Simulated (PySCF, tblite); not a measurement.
# C6H7ClGe: geometry, infrared bands and NMR shifts

Aim: predict the infrared bands and NMR shifts of C6H7ClGe (`C#CC=C=[CH][Ge@H]([CH3])[Cl]`).

Computed with tblite 0.8.0 and PySCF 2.14.0, with density-fitted response routines of our own, on a single molecule in the gas phase. Atoms count from 0, in the outputs and in this text.

### Step 1. The molecule as given

15 atoms, charge 0, multiplicity 1; geometry from: force field or distance geometry start.

Bonds of the start (Å): C0–C1 1.21, C1–C2 1.43, C2–C3 1.30, C3–C4 1.31, C4–Ge5 1.91, Ge5–C6 1.95, Ge5–Cl7 2.18, C0–H8 1.06, C2–H9 1.07, C4–H10 1.09, Ge5–H11 1.55, C6–H12 1.10, C6–H13 1.11, C6–H14 1.11.

### Step 2. Geometry optimisation with GFN2-xTB

Job settings and geometry (Å):

```
{"job": {"kind": "relax", "xc": "GFN2-xTB", "basis": "xTB"}, "charge": 0, "multiplicity": 1}
C      2.805900     1.314200    -0.609200
C      2.184100     0.397500    -1.097000
C      1.471700    -0.710600    -1.652000
C      0.342600    -1.086900    -1.121800
C     -0.775400    -1.473500    -0.554100
Ge    -1.319500    -0.703800     1.106100
C     -1.472100     1.227100     0.901700
Cl     0.181900    -1.137300     2.620900
H      3.335700     2.125200    -0.186300
H      1.839400    -1.214600    -2.527100
H     -1.402600    -2.208500    -1.050800
H     -2.684600    -1.299200     1.538500
H     -0.497100     1.645600     0.611800
H     -1.781200     1.672000     1.867800
H     -2.233200     1.460800     0.129500
```

Started as:

```bash
OMP_NUM_THREADS=1 python probes_run.py task.json out
```

One launch serves the whole session: the jobs run in the order shown.

What it wrote:

```text
step      E/eV     max force
  0    -618.39272    1.644
  1    -618.50606    2.039
  2    -618.62975    1.516
  3    -618.74929    2.288
  4    -618.87322    2.783
  5    -619.05943    1.419
  6    -619.19523    0.721
  7    -619.27239    0.702
  8    -619.32416    0.745
  9    -619.38199    0.739
 10    -619.45088    0.717
 11    -619.51648    0.800
 12    -619.56198    0.626
 13    -619.59157    0.880
 14    -619.62034    0.428
 15    -619.65182    0.516
 16    -619.67604    0.487
 17    -619.69764    0.443
 18    -619.73132    0.579
 19    -619.76638    0.721
 20    -619.79708    0.528
 21    -619.81734    0.377
 22    -619.83916    0.382
 23    -619.86261    0.641
 24    -619.87845    0.348
 25    -619.89057    0.564
 26    -619.89903    0.360
 27    -619.91225    0.424
 28    -619.92425    0.539
 29    -619.93752    0.509
 30    -619.94567    0.322
 31    -619.95258    0.225
 32    -619.95827    0.185
 33    -619.96372    0.223
 34    -619.96883    0.180
 35    -619.97472    0.380
 36    -619.98144    0.240
 37    -619.98914    0.211
 38    -619.99559    0.202
 39    -620.00041    0.163
 40    -620.00423    0.156
 41    -620.00857    0.189
 42    -620.01417    0.264
 43    -620.02015    0.243
 44    -620.02517    0.152
 45    -620.02933    0.170
 46    -620.03431    0.201
 47    -620.04145    0.299
 48    -620.04955    0.315
 49    -620.05544    0.201
 50    -620.05778    0.187
 51    -620.05965    0.126
 52    -620.06163    0.115
 53    -620.06531    0.164
 54    -620.06690    0.153
 55    -620.06824    0.106
 56    -620.06938    0.108
 57    -620.07108    0.107
 58    -620.07328    0.126
 59    -620.07547    0.135
 60    -620.07748    0.102
 61    -620.07946    0.106
 62    -620.08169    0.113
 63    -620.08460    0.145
 64    -620.08758    0.139
 65    -620.08984    0.108
 66    -620.09115    0.097
 67    -620.09223    0.089
 68    -620.09369    0.097
 69    -620.09695    0.142
 70    -620.10102    0.187
 71    -620.10515    0.181
 72    -620.10815    0.123
 73    -620.11037    0.148
 74    -620.11252    0.136
 75    -620.11437    0.219
 76    -620.11647    0.106
 77    -620.11807    0.178
 78    -620.11949    0.098
 79    -620.12120    0.096
 80    -620.12329    0.105
 81    -620.12467    0.112
 82    -620.12574    0.134
 83    -620.12663    0.110
 84    -620.12742    0.073
 85    -620.12795    0.050
 86    -620.12829    0.041
 87    -620.12859    0.037
 88    -620.12890    0.042
 89    -620.12919    0.042
 90    -620.12944    0.034
 91    -620.12965    0.034
 92    -620.12981    0.028
 93    -620.12991    0.026
 94    -620.12998    0.020
 95    -620.13003    0.024
 96    -620.13008    0.020
 97    -620.13012    0.016
 98    -620.13015    0.018
 99    -620.13018    0.016
100    -620.13021    0.014
101    -620.13026    0.016
102    -620.13030    0.014
103    -620.13033    0.015
104    -620.13035    0.014
105    -620.13038    0.013
106    -620.13043    0.017
107    -620.13049    0.023
108    -620.13057    0.029
109    -620.13064    0.034
110    -620.13071    0.032
111    -620.13081    0.030
112    -620.13095    0.037
113    -620.13114    0.046
114    -620.13130    0.033
115    -620.13141    0.030
116    -620.13148    0.026
117    -620.13156    0.031
118    -620.13168    0.040
119    -620.13185    0.038
120    -620.13196    0.025
121    -620.13201    0.017
122    -620.13204    0.012
123    -620.13206    0.011
124    -620.13208    0.008
```

Hardware: 1 thread of Arm Neoverse N1, shared host.

The steps of the relaxation: (not every step is listed)

| step | energy from step 0 (eV) | largest force (eV/Å) |
| --- | --- | --- |
| 0 | 0.0000 | 1.6438 |
| 1 | -0.1133 | 2.0393 |
| 2 | -0.2370 | 1.5163 |
| 3 | -0.3566 | 2.2884 |
| 4 | -0.4805 | 2.7830 |
| 5 | -0.6667 | 1.4188 |
| 6 | -0.8025 | 0.7215 |
| 7 | -0.8797 | 0.7019 |
| 8 | -0.9314 | 0.7449 |
| 19 | -1.3737 | 0.7209 |
| 30 | -1.5529 | 0.3224 |
| 41 | -1.6158 | 0.1891 |
| 52 | -1.6689 | 0.1145 |
| 63 | -1.6919 | 0.1445 |
| 74 | -1.7198 | 0.1363 |
| 85 | -1.7352 | 0.0502 |
| 96 | -1.7374 | 0.0200 |
| 107 | -1.7378 | 0.0233 |
| 118 | -1.7390 | 0.0396 |
| 119 | -1.7391 | 0.0384 |
| 120 | -1.7392 | 0.0253 |
| 121 | -1.7393 | 0.0166 |
| 122 | -1.7393 | 0.0122 |
| 123 | -1.7393 | 0.0110 |
| 124 | -1.7394 | 0.0082 |

Close pairs (by a distance rule), those that changed most:

| bond | before (Å) | after (Å) | change (Å) |
| --- | --- | --- | --- |
| C4–Ge5 | 1.909 | 1.979 | +0.070 |
| Ge5–Cl7 | 2.176 | 2.115 | -0.061 |
| Ge5–C6 | 1.948 | 1.983 | +0.035 |
| C6–H14 | 1.109 | 1.085 | -0.024 |
| Ge5–H11 | 1.551 | 1.529 | -0.022 |
| C6–H13 | 1.108 | 1.087 | -0.021 |
| C3–C4 | 1.312 | 1.292 | -0.020 |
| C1–C2 | 1.429 | 1.411 | -0.018 |

The final coordinates are the input of the step that follows.

### Step 3. Vibrational analysis with GFN2-xTB

Job settings and geometry (Å):

```
{"job": {"kind": "ir", "xc": "GFN2-xTB", "basis": "xTB"}, "charge": 0, "multiplicity": 1}
C      2.994353     1.429898    -1.707001
C      2.464744     0.387303    -1.435080
C      1.850713    -0.841481    -1.112223
C      0.554989    -0.971803    -0.994341
C     -0.716153    -1.076155    -0.788140
Ge    -1.535931    -0.770880     0.987267
C     -1.731360     1.147274     1.450722
Cl    -0.301908    -1.655149     2.460059
H      3.464260     2.336936    -1.943381
H      2.507522    -1.694713    -0.992246
H     -1.391125    -1.320010    -1.597138
H     -2.879809    -1.499017     1.026927
H     -0.767890     1.643000     1.359790
H     -2.079799     1.253958     2.474412
H     -2.437019     1.638831     0.788462
```

What it wrote:

```text
mode    cm-1     km/mol
  1      -6.8      0.77
  2      46.0      0.00
  3      83.0      0.73
  4     101.4      0.84
  5     116.4      0.31
  6     147.0      2.59
  7     174.1      5.61
  8     194.7      2.86
  9     294.8      0.15
 10     345.5      8.35
 11     360.0     23.20
 12     375.3     43.95
 13     523.4     17.74
 14     546.8      8.53
 15     569.2     13.54
 16     582.3     42.13
 17     611.9    139.63
 18     648.1    126.75
 19     663.8      7.53
 20     688.1     43.66
 21     773.5    151.47
 22     805.0    145.63
 23     819.4     19.57
 24     973.0      0.65
 25    1080.9      8.75
 26    1139.0     13.57
 27    1310.5      4.81
 28    1356.7     10.02
 29    1448.5      0.47
 30    1449.8      0.53
 31    1788.8    463.95
 32    2028.8    346.42
 33    2257.0      6.06
 34    3010.6     13.11
 35    3014.5     21.42
 36    3019.7      9.05
 37    3020.7     14.30
 38    3033.9     18.02
 39    3399.8      5.71
```

Hardware: 1 thread of Arm Neoverse N1, shared host.

Which atoms move in the most intense modes:

| cm⁻¹ | km/mol | atoms |
| --- | --- | --- |
| 375 | 44.0 | C3 34 %, Ge5 18 %, Cl7 14 % |
| 612 | 139.6 | H11 66 %, H8 13 % |
| 648 | 126.8 | H11 61 %, C4 11 % |
| 688 | 43.7 | H8 24 %, H10 23 %, C2 15 %, H9 10 % |
| 774 | 151.5 | H14 38 %, H13 36 %, C6 17 % |
| 805 | 145.6 | H12 38 %, H11 17 %, C6 16 %, H13 15 % |
| 1789 | 463.9 | H11 98 % |
| 2029 | 346.4 | C3 67 %, C4 16 %, C2 15 % |

### Step 4. NMR shieldings: PBE0/pcSseg-1

Settings changed since step 3:

```diff
@@ -1,2 +1,2 @@
-{"job": {"kind": "ir", "xc": "GFN2-xTB", "basis": "xTB"}, "charge": 0, "multiplicity": 1}
+{"job": {"kind": "nmr", "xc": "PBE0", "basis": "pcSseg-1"}, "charge": 0, "multiplicity": 1}
 C      2.994353     1.429898    -1.707001
```

With the program's defaults for keys left out, this is: GIAO PBE0/pcSseg-1 NMR shielding, non-relativistic, gas phase.

What it wrote:

```text
coarse grid: 62120 points
cycle   1  E = -2768.8967834441  dE =  3.306e-01  |g| = 9.966e-01  |ddm| = 3.970e+00
cycle   2  E = -2768.8535746410  dE =  4.321e-02  |g| = 1.084e+00  |ddm| = 1.454e+00
cycle   3  E = -2769.0052998432  dE = -1.517e-01  |g| = 1.123e-01  |ddm| = 8.760e-01
cycle   4  E = -2769.0068560120  dE = -1.556e-03  |g| = 6.612e-02  |ddm| = 1.666e-01
cycle   5  E = -2769.0080422973  dE = -1.186e-03  |g| = 1.475e-02  |ddm| = 6.845e-02
cycle   6  E = -2769.0080880821  dE = -4.578e-05  |g| = 5.819e-03  |ddm| = 1.519e-02
cycle   7  E = -2769.0080951516  dE = -7.070e-06  |g| = 2.456e-03  |ddm| = 5.607e-03
final grid: 129640 points
cycle   8  E = -2769.0081469176  dE =  5.362e-06  |g| = 5.155e-03  |ddm| = 5.999e-03
cycle   9  E = -2769.0081189094  dE =  2.801e-05  |g| = 1.158e-02  |ddm| = 1.198e-02
cycle  10  E = -2769.0081538396  dE = -3.493e-05  |g| = 6.566e-04  |ddm| = 8.173e-03
cycle  11  E = -2769.0081539538  dE = -1.143e-07  |g| = 1.058e-04  |ddm| = 6.151e-04
cycle  12  E = -2769.0081539570  dE = -3.178e-09  |g| = 1.217e-05  |ddm| = 1.232e-04
cycle  13  E = -2769.0081539570  dE = -2.274e-11  |g| = 2.904e-06  |ddm| = 1.031e-05
converged SCF energy = -2769.0081539570

GIAO shielding tensors (ppm)
atom      isotropic    diamagn.    paramagn.     s11        s22        s33       span
  0 C       94.628     258.799    -164.171     36.363     41.535    205.987    169.624
  1 C      107.706     258.112    -150.406      8.728     15.699    298.690    289.962
  2 C      110.124     263.232    -153.108     33.252    133.684    163.436    130.184
  3 C      -45.405     261.733    -307.138    -72.977    -65.351      2.113     75.090
  4 C       98.357     267.075    -168.718     17.886    120.324    156.861    138.976
  5 Ge    1311.117    2754.024   -1442.906   1208.209   1311.928   1413.215    205.006
  6 C      179.012     251.870     -72.858    166.391    176.691    193.954     27.563
  7 Cl     989.290    1149.237    -159.947    918.571   1015.654   1033.646    115.075
  8 H       28.966      34.413      -5.447     24.891     25.235     36.772     11.881
  9 H       26.201      27.606      -1.405     22.460     27.942     28.202      5.742
 10 H       26.066      30.613      -4.547     22.802     26.145     29.250      6.448
 11 H       26.004      27.476      -1.472     19.390     20.761     37.862     18.472
 12 H       30.614      32.760      -2.146     25.817     28.877     37.149     11.332
 13 H       30.828      28.094       2.734     25.731     28.254     38.499     12.767
 14 H       31.103      30.188       0.914     26.360     27.444     39.504     13.144
```

Wall time 71 s (1 thread of Arm Neoverse N1, shared host); peak memory 1 GiB.

The references, computed at this level on geometries of the same kind, shield at (ppm): 1H TMS 31.72, 13C TMS 186.9, 73Ge GeMe4 1331, 35Cl HCl 950. Their shielding less the atom's gives the shift. The references are single molecules in the gas phase. Atoms listed in one row are averaged.

| atoms | environment | σ (ppm) | δ (ppm) |
| --- | --- | --- | --- |
| C3 | central carbon of an allene | -45.4 | 232.3 |
| C0 | terminal alkyne carbon | 94.6 | 92.3 |
| C4 | terminal carbon of a cumulated C=C=C unit | 98.4 | 88.6 |
| C1 | alkyne carbon | 107.7 | 79.2 |
| C2 | terminal carbon of a cumulated C=C=C unit | 110.1 | 76.8 |
| C6 | methyl carbon bonded to Ge | 179.0 | 7.9 |
| H11 | hydrogen on a germanium bonded to 2 C, Cl | 26.00 | 5.71 |
| H10 | hydrogen on a terminal carbon of a cumulated C=C=C unit | 26.07 | 5.65 |
| H9 | hydrogen on a terminal carbon of a cumulated C=C=C unit | 26.20 | 5.52 |
| H8 | hydrogen on a terminal alkyne carbon | 28.97 | 2.75 |
| H12, H13, H14 | hydrogen on a methyl carbon bonded to Ge | 30.85 | 0.87 |
| Ge5 | germanium bonded to 2 C, Cl, H | 1311 | 20 |
| Cl7 | chlorine bonded to Ge | 989 | -40 |

The run also stored atomic charges by several schemes (e):

| atoms | Mulliken | IAO | Hirshfeld | ESP fit |
| --- | --- | --- | --- | --- |
| C0 | -0.31 | -0.24 | -0.11 | -0.57 |
| C1 | 0.26 | -0.02 | -0.05 | 0.27 |
| C2 | -0.27 | -0.22 | -0.05 | -0.39 |
| C3 | 0.14 | 0.08 | 0.02 | 0.17 |
| C4 | -0.49 | -0.44 | -0.15 | -0.46 |
| Ge5 | 0.71 | 0.85 | 0.41 | 0.59 |
| C6 | -0.54 | -0.68 | -0.20 | -0.45 |
| Cl7 | -0.34 | -0.32 | -0.17 | -0.24 |

Mayer bond orders: C0–C1 2.44, C1–C2 1.15, C2–C3 1.81, C3–C4 1.96, C4–Ge5 0.84, Ge5–C6 1.02, Ge5–Cl7 0.96.

### Step 5. Outcome

| quantity | value |
| --- | --- |
| strongest single infrared mode (GFN2-xTB) | 1789 cm⁻¹, 464 km/mol |
| zero-point energy (GFN2-xTB) | 61.2 kcal/mol |
| 13C shifts against TMS (PBE0/pcSseg-1) | 232.3, 92.3, 88.6, 79.2, 76.8, 7.9 ppm |
| 1H shifts against TMS (PBE0/pcSseg-1, means over atoms taken as alike) | 5.71, 5.65, 5.52, 2.75, 0.87 ppm |
| 73Ge shifts against GeMe4 (PBE0/pcSseg-1) | 20 ppm |
| 35Cl shifts against HCl (PBE0/pcSseg-1) | -40 ppm |

What this shows: Over 124 steps the energy fell by 1.739 eV; of the close pairs, C4–Ge5 changed most, 1.909 to 1.979 Å. The lowest mode is slightly imaginary (7i cm⁻¹), a soft motion within the noise of the Hessian, so the minimum is not strictly shown. The strongest single mode, at 1789 cm⁻¹, moves mainly H11. GFN2-xTB is a fitted tight-binding method: band positions and strengths are rough. Its intensities can rank the bands wrongly. The most deshielded carbon is C3 (central carbon of an allene), at 232.3 ppm: the central sp carbon of an allene is among the most deshielded carbons of hydrocarbons. At PBE0/pcSseg-1: The largest span, 290 ppm, is at C1, where the paramagnetic term is -150 ppm. Spin-orbit coupling is left out, which matters for shieldings and couplings at and beside the heavy atoms.
